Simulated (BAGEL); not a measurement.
# HF/STO-3G (density fitting with qzvpp-jkfit) run of GeBrCl (SMILES [Cl][Ge][Br])

Aim: the vertical ionisation energy of GeBrCl at HF/STO-3G (density fitting with qzvpp-jkfit), from 2 runs. 

The calculation is run with BAGEL 1.2.2.

### 1 The system as given

The species is GeBrCl (3 atoms), meant as a singlet with charge 0. As SMILES, `[Cl][Ge][Br]`. The shape is that of a PBE0-D4/def2-TZVP optimisation.

Bond lengths: Cl1–Ge2 2.181 Å, Ge2–Br3 2.342 Å. Angles: Cl1–Ge2–Br3 100.5°.

### 2 A single-point energy at HF/STO-3G (density fitting with qzvpp-jkfit)

Input file hf.json:

```json
{ "bagel": [

{
  "title": "molecule",
  "basis": "sto-3g",
  "df_basis": "qzvpp-jkfit",
  "angstrom": true,
  "geometry": [
    { "atom": "Cl", "xyz": [       0.416900,       1.650900,       0.399000 ] },
    { "atom": "Ge", "xyz": [      -0.850800,       0.093400,      -0.452200 ] },
    { "atom": "Br", "xyz": [       0.423000,      -1.809000,       0.040000 ] }
  ]
},

{
  "title": "hf"
},

{
  "title": "print",
  "file": "orbitals.molden",
  "orbitals": true
}

]}
```

On the command line:

```bash
$ BAGEL_NUM_THREADS=1 BAGEL hf.json > hf.out
```

Output:

```text
* using 1 threads per process

  ===============================================================
  ===============================================================

  *** Geometry ***

  { "atom" : "Cl", "xyz" : [      0.787827,      3.119749,      0.754001 ] },
  { "atom" : "Ge", "xyz" : [     -1.607779,      0.176500,     -0.854534 ] },
  { "atom" : "Br", "xyz" : [      0.799354,     -3.418515,      0.075589 ] },

  Number of auxiliary basis functions:      660

  Since a DF basis is specified, we compute 2- and 3-index integrals:
    o Being stored without compression. Storage requirement is 0.011 GB

  Number of basis functions:       45
  Number of electrons      :       84

    * METHOD: MOLECULE                             0.39

  *** RHF ***

  === Nuclear Repulsion ===
   475.5870900457

      * DIIS with orbital gradients will be used.

  === RHF iteration (sto-3g) ===
      0      -5051.01549387          0.00689891           0.10
      1      -5051.07861741          0.00139167           0.10
      2      -5051.08079624          0.00034426           0.09
      3      -5051.08108092          0.00006791           0.10
      4      -5051.08109038          0.00001650           0.09
      5      -5051.08109093          0.00000376           0.10
      6      -5051.08109096          0.00000073           0.10
      7      -5051.08109097          0.00000021           0.10
      8      -5051.08109097          0.00000006           0.10
      9      -5051.08109097          0.00000002           0.10
     10      -5051.08109097          0.00000000           0.11
    * SCF iteration converged.

    * Permanent dipole moment:
           (    0.869797,     0.191274,     0.492152) a.u.

    * METHOD: HF                                   1.31

    * METHOD: PRINT                                0.01

  ===============================================================
```

Run time: 1.9 s. Hardware: 1 thread of Arm Neoverse V1, shared host; peak memory 0.11 GiB.

### 3 The doublet cation

Input file input.json:

```json
{ "bagel": [

{
  "title": "molecule",
  "basis": "sto-3g",
  "df_basis": "qzvpp-jkfit",
  "angstrom": true,
  "geometry": [
    { "atom": "Cl", "xyz": [       0.416900,       1.650900,       0.399000 ] },
    { "atom": "Ge", "xyz": [      -0.850800,       0.093400,      -0.452200 ] },
    { "atom": "Br", "xyz": [       0.423000,      -1.809000,       0.040000 ] }
  ]
},

{
  "title": "uhf",
  "charge": 1,
  "nopen": 1
},

{
  "title": "print",
  "file": "orbitals.molden",
  "orbitals": true
}

]}
```

On the command line:

```bash
$ BAGEL_NUM_THREADS=1 BAGEL input.json > input.out
```

Output:

```text
* using 1 threads per process

  ===============================================================
  ===============================================================

  *** Geometry ***

  { "atom" : "Cl", "xyz" : [      0.787827,      3.119749,      0.754001 ] },
  { "atom" : "Ge", "xyz" : [     -1.607779,      0.176500,     -0.854534 ] },
  { "atom" : "Br", "xyz" : [      0.799354,     -3.418515,      0.075589 ] },

  Number of auxiliary basis functions:      660

  Since a DF basis is specified, we compute 2- and 3-index integrals:
    o Being stored without compression. Storage requirement is 0.011 GB

  Number of basis functions:       45
  Number of electrons      :       84

    * METHOD: MOLECULE                             0.38

  *** Open-shell HF ***

  === Nuclear Repulsion ===
   475.5870900457

      * DIIS with orbital gradients will be used.

  === UHF iteration (sto-3g) ===
      0      -5050.68229448          0.01853577           0.21
      1      -5050.79636012          0.00855883           0.21
      2      -5050.81455913          0.00282242           0.21
      3      -5050.81737498          0.00055918           0.21
      4      -5050.81791407          0.00017032           0.21
      5      -5050.81795973          0.00011573           0.21
      6      -5050.81800879          0.00007014           0.21
      7      -5050.81803260          0.00003805           0.22
      8      -5050.81803988          0.00001757           0.22
      9      -5050.81804134          0.00000949           0.20
     10      -5050.81804180          0.00000364           0.21
     11      -5050.81804188          0.00000124           0.21
     12      -5050.81804189          0.00000052           0.20
     13      -5050.81804189          0.00000027           0.21
     14      -5050.81804189          0.00000010           0.20
     15      -5050.81804189          0.00000004           0.20
     16      -5050.81804189          0.00000002           0.21
     17      -5050.81804189          0.00000001           0.21
    * SCF iteration converged.

    * S^2 (UHF) is 0.7822

    * Permanent dipole moment:
           (    1.478430,    -0.178908,     0.783752) a.u.

    * METHOD: UHF                                  4.00

    * METHOD: PRINT                                0.01

  ===============================================================
```

It took 4.8 s on 1 thread of Arm Neoverse V1, shared host; peak memory 0.11 GiB.

### 4 Results

Level: HF/STO-3G (density fitting with qzvpp-jkfit).

| quantity | value |
| --- | --- |
| singlet GeBrCl: total energy | -5051.08109 Eh |
| singlet GeBrCl: dipole moment | 2.59 D |
| singlet GeBrCl: HOMO energy | -7.53 eV |
| singlet GeBrCl: LUMO energy | 3.03 eV |
| singlet GeBrCl: HOMO–LUMO gap | 10.56 eV |
| doublet cation: total energy | -5050.81804 Eh |
| doublet cation: ⟨S²⟩ | 0.782 |
| vertical ionisation energy (to the doublet cation) | 7.158 eV |

**Reading.** The vertical ionisation energy comes to 7.16 eV (165 kcal/mol). The negative HOMO energy of the first species, 7.53 eV, lies 0.37 eV above that difference. In a minimal basis such a difference can be off by several eV, whatever the method.
